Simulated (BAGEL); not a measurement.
# HF/3-21G (density fitting with cc-pvqz-jkfit) run of C5H4O2 (2-furaldehyde)

What is the energy change on altering one bond length of C5H4O2 (2-furaldehyde) at HF/3-21G (density fitting with cc-pvqz-jkfit)? 

The calculation is run with BAGEL 1.2.2.

1 further run of the same task is left out (set aside as unsound or not needed). Runs told in other sessions of the task aren't counted.

## (1) The structure to begin with

C5H4O2: 11 atoms, total charge 0, spin state singlet. SMILES: `O=Cc1ccco1`. The coordinates come from a PBE0-D4/def2-TZVP relaxation. This is one conformer, not always the lowest.

Bond lengths: O1–C2 1.207 Å, C2–C3 1.449 Å, C3–C4 1.364 Å, C4–C5 1.414 Å, C5–C6 1.361 Å, C3–O7 1.361 Å, C6–O7 1.339 Å, C2–H8 1.109 Å, C4–H9 1.078 Å, C5–H10 1.078 Å, C6–H11 1.078 Å. Some angles: O1–C2–C3 123.8°, C2–C3–C4 133.1°, C2–C3–O7 117.0°, C4–C3–O7 109.8°, C3–C4–C5 106.3°, C4–C5–C6 105.9°, C5–C6–O7 111.0°, C3–O7–C6 107.0°, O1–C2–H8 121.9°, C3–C2–H8 114.3°.

## (2) A single-point energy at HF/3-21G (density fitting with cc-pvqz-jkfit)

Input file calc.json:

```json
{ "bagel": [

{
  "title": "molecule",
  "basis": "3-21g",
  "df_basis": "cc-pvqz-jkfit",
  "angstrom": true,
  "geometry": [
    { "atom": "O", "xyz": [    0.367230,   -1.650660,    2.356660 ] },
    { "atom": "C", "xyz": [    0.061690,   -1.675540,    1.189180 ] },
    { "atom": "C", "xyz": [    0.014960,   -0.500530,    0.341860 ] },
    { "atom": "C", "xyz": [    0.266770,    0.821670,    0.565710 ] },
    { "atom": "C", "xyz": [    0.045410,    1.481990,   -0.665060 ] },
    { "atom": "C", "xyz": [   -0.324590,    0.513440,   -1.546740 ] },
    { "atom": "O", "xyz": [   -0.348210,   -0.687980,   -0.956540 ] },
    { "atom": "H", "xyz": [   -0.209870,   -2.619450,    0.674360 ] },
    { "atom": "H", "xyz": [    0.572770,    1.246420,    1.508260 ] },
    { "atom": "H", "xyz": [    0.145060,    2.534390,   -0.876660 ] },
    { "atom": "H", "xyz": [   -0.591230,    0.536230,   -2.591030 ] }
  ]
},
{
  "title": "hf"
},
{
  "title": "print",
  "file": "orbitals.molden",
  "orbitals": true
}

]}
```

The run is started by

```sh
BAGEL_NUM_THREADS=1 BAGEL calc.json > calc.out
```

Log:

```text
* using 1 threads per process

  ===============================================================
  ===============================================================

  *** Geometry ***

  { "atom" : "O", "xyz" : [      0.693964,     -3.119295,      4.453442 ] },
  { "atom" : "C", "xyz" : [      0.116577,     -3.166312,      2.247225 ] },
  { "atom" : "C", "xyz" : [      0.028270,     -0.945865,      0.646022 ] },
  { "atom" : "C", "xyz" : [      0.504122,      1.552731,      1.069037 ] },
  { "atom" : "C", "xyz" : [      0.085812,      2.800555,     -1.256781 ] },
  { "atom" : "C", "xyz" : [     -0.613386,      0.970261,     -2.922915 ] },
  { "atom" : "O", "xyz" : [     -0.658022,     -1.300094,     -1.807599 ] },
  { "atom" : "H", "xyz" : [     -0.396597,     -4.950043,      1.274356 ] },
  { "atom" : "H", "xyz" : [      1.082378,      2.355392,      2.850198 ] },
  { "atom" : "H", "xyz" : [      0.274124,      4.789303,     -1.656647 ] },
  { "atom" : "H", "xyz" : [     -1.117263,      1.013328,     -4.896337 ] },

  Number of auxiliary basis functions:      946

  Since a DF basis is specified, we compute 2- and 3-index integrals:
    o Being stored without compression. Storage requirement is 0.038 GB

  Number of basis functions:       71
  Number of electrons      :       50

    * METHOD: MOLECULE                             1.36

  *** RHF ***

  === Nuclear Repulsion ===
   272.1943841111

      * DIIS with orbital gradients will be used.

  === RHF iteration (3-21g) ===
      0       -339.23964108          0.02039235           0.18
      1       -339.35267506          0.01575183           0.18
      2       -339.43487530          0.00222125           0.18
      3       -339.43831283          0.00086938           0.18
      4       -339.43874098          0.00029519           0.18
      5       -339.43888060          0.00013437           0.17
      6       -339.43890201          0.00007119           0.17
      7       -339.43890759          0.00001957           0.17
      8       -339.43890801          0.00000674           0.17
      9       -339.43890807          0.00000355           0.18
     10       -339.43890808          0.00000165           0.18
     11       -339.43890808          0.00000058           0.18
     12       -339.43890808          0.00000030           0.17
     13       -339.43890808          0.00000015           0.17
     14       -339.43890808          0.00000004           0.17
     15       -339.43890808          0.00000002           0.17
     16       -339.43890808          0.00000001           0.17
    * SCF iteration converged.

    * Permanent dipole moment:
           (    0.174670,    -0.804004,     1.131590) a.u.

    * METHOD: HF                                   3.35

    * METHOD: PRINT                                0.01

  ===============================================================
```

Wall time 5.1 s (1 thread of Intel Xeon Platinum 8259CL at 2.50GHz (Skylake/Cascade Lake), shared host); peak memory 0.19 GiB.

## (3) The distorted shape

Input file job.json:

```json
{ "bagel" : [

{
  "title" : "molecule",
  "basis" : "3-21g",
  "df_basis" : "cc-pvqz-jkfit",
  "angstrom" : true,
  "geometry" : [
    { "atom" : "O", "xyz" : [       0.352281,      -1.808531,       2.388402 ] },
    { "atom" : "C", "xyz" : [       0.046741,      -1.833411,       1.220922 ] },
    { "atom" : "C", "xyz" : [       0.000011,      -0.658401,       0.373602 ] },
    { "atom" : "C", "xyz" : [       0.251821,       0.663799,       0.597452 ] },
    { "atom" : "C", "xyz" : [       0.030461,       1.324119,      -0.633318 ] },
    { "atom" : "C", "xyz" : [      -0.339539,       0.355569,      -1.514998 ] },
    { "atom" : "O", "xyz" : [      -0.363159,      -0.845851,      -0.924798 ] },
    { "atom" : "H", "xyz" : [      -0.224819,      -2.777321,       0.706102 ] },
    { "atom" : "H", "xyz" : [       0.557821,       1.088549,       1.540002 ] },
    { "atom" : "H", "xyz" : [       0.145060,       2.534390,      -0.876660 ] },
    { "atom" : "H", "xyz" : [      -0.606179,       0.378359,      -2.559288 ] }
  ]
},

{
  "title" : "hf"
},

{
  "title" : "print",
  "file" : "orbitals.molden",
  "orbitals" : true
}

]}
```

The run is started by

```sh
BAGEL_NUM_THREADS=1 BAGEL job.json > job.out
```

Log:

```text
* using 1 threads per process

  ===============================================================
  ===============================================================

  *** Geometry ***

  { "atom" : "O", "xyz" : [      0.665715,     -3.417628,      4.513426 ] },
  { "atom" : "C", "xyz" : [      0.088328,     -3.464645,      2.307208 ] },
  { "atom" : "C", "xyz" : [      0.000021,     -1.244198,      0.706005 ] },
  { "atom" : "C", "xyz" : [      0.475873,      1.254398,      1.129021 ] },
  { "atom" : "C", "xyz" : [      0.057563,      2.502222,     -1.196798 ] },
  { "atom" : "C", "xyz" : [     -0.641636,      0.671928,     -2.862931 ] },
  { "atom" : "O", "xyz" : [     -0.686271,     -1.598427,     -1.747615 ] },
  { "atom" : "H", "xyz" : [     -0.424846,     -5.248376,      1.334339 ] },
  { "atom" : "H", "xyz" : [      1.054129,      2.057059,      2.910182 ] },
  { "atom" : "H", "xyz" : [      0.274124,      4.789303,     -1.656647 ] },
  { "atom" : "H", "xyz" : [     -1.145512,      0.714995,     -4.836353 ] },

  Number of auxiliary basis functions:      946

  Since a DF basis is specified, we compute 2- and 3-index integrals:
    o Being stored without compression. Storage requirement is 0.038 GB

  Number of basis functions:       71
  Number of electrons      :       50

    * METHOD: MOLECULE                             1.50

  *** RHF ***

  === Nuclear Repulsion ===
   271.4729970896

      * DIIS with orbital gradients will be used.

  === RHF iteration (3-21g) ===
      0       -339.22296552          0.02031390           0.18
      1       -339.33641387          0.01569721           0.19
      2       -339.41802239          0.00223238           0.18
      3       -339.42155586          0.00086484           0.18
      4       -339.42197880          0.00029461           0.18
      5       -339.42211688          0.00013440           0.18
      6       -339.42213805          0.00007104           0.18
      7       -339.42214365          0.00001946           0.18
      8       -339.42214405          0.00000672           0.19
      9       -339.42214411          0.00000337           0.18
     10       -339.42214412          0.00000163           0.18
     11       -339.42214412          0.00000059           0.18
     12       -339.42214413          0.00000028           0.18
     13       -339.42214413          0.00000014           0.18
     14       -339.42214413          0.00000004           0.18
     15       -339.42214413          0.00000002           0.18
     16       -339.42214413          0.00000001           0.17
    * SCF iteration converged.

    * Permanent dipole moment:
           (    0.173328,    -0.796426,     1.122099) a.u.

    * METHOD: HF                                   3.40

    * METHOD: PRINT                                0.01

  ===============================================================
```

It took 5.4 s on 1 thread of Intel Xeon Platinum 8259CL at 2.50GHz (Skylake/Cascade Lake), shared host; peak memory 0.19 GiB.

## (4) What came out

Level: HF/3-21G (density fitting with cc-pvqz-jkfit).

| quantity | value |
| --- | --- |
| first shape: total energy | -339.43891 Eh |
| first shape: dipole moment | 3.56 D |
| first shape: HOMO energy | -9.30 eV |
| first shape: LUMO energy | 2.34 eV |
| first shape: HOMO–LUMO gap | 11.65 eV |
| distorted shape: total energy | -339.42214 Eh |
| distorted shape: dipole moment | 3.53 D |
| distorted shape: HOMO energy | -9.32 eV |
| distorted shape: LUMO energy | 2.33 eV |
| distorted shape: HOMO–LUMO gap | 11.65 eV |
| energy change with the C5–H10 bond stretched from 1.078 to 1.240 Å | 0.456 eV |

What this shows: With the C5–H10 bond stretched from 1.078 to 1.240 Å the energy rises by 0.46 eV (44.0 kJ/mol). The first shape isn't relaxed at this level, so the change isn't measured from a minimum.
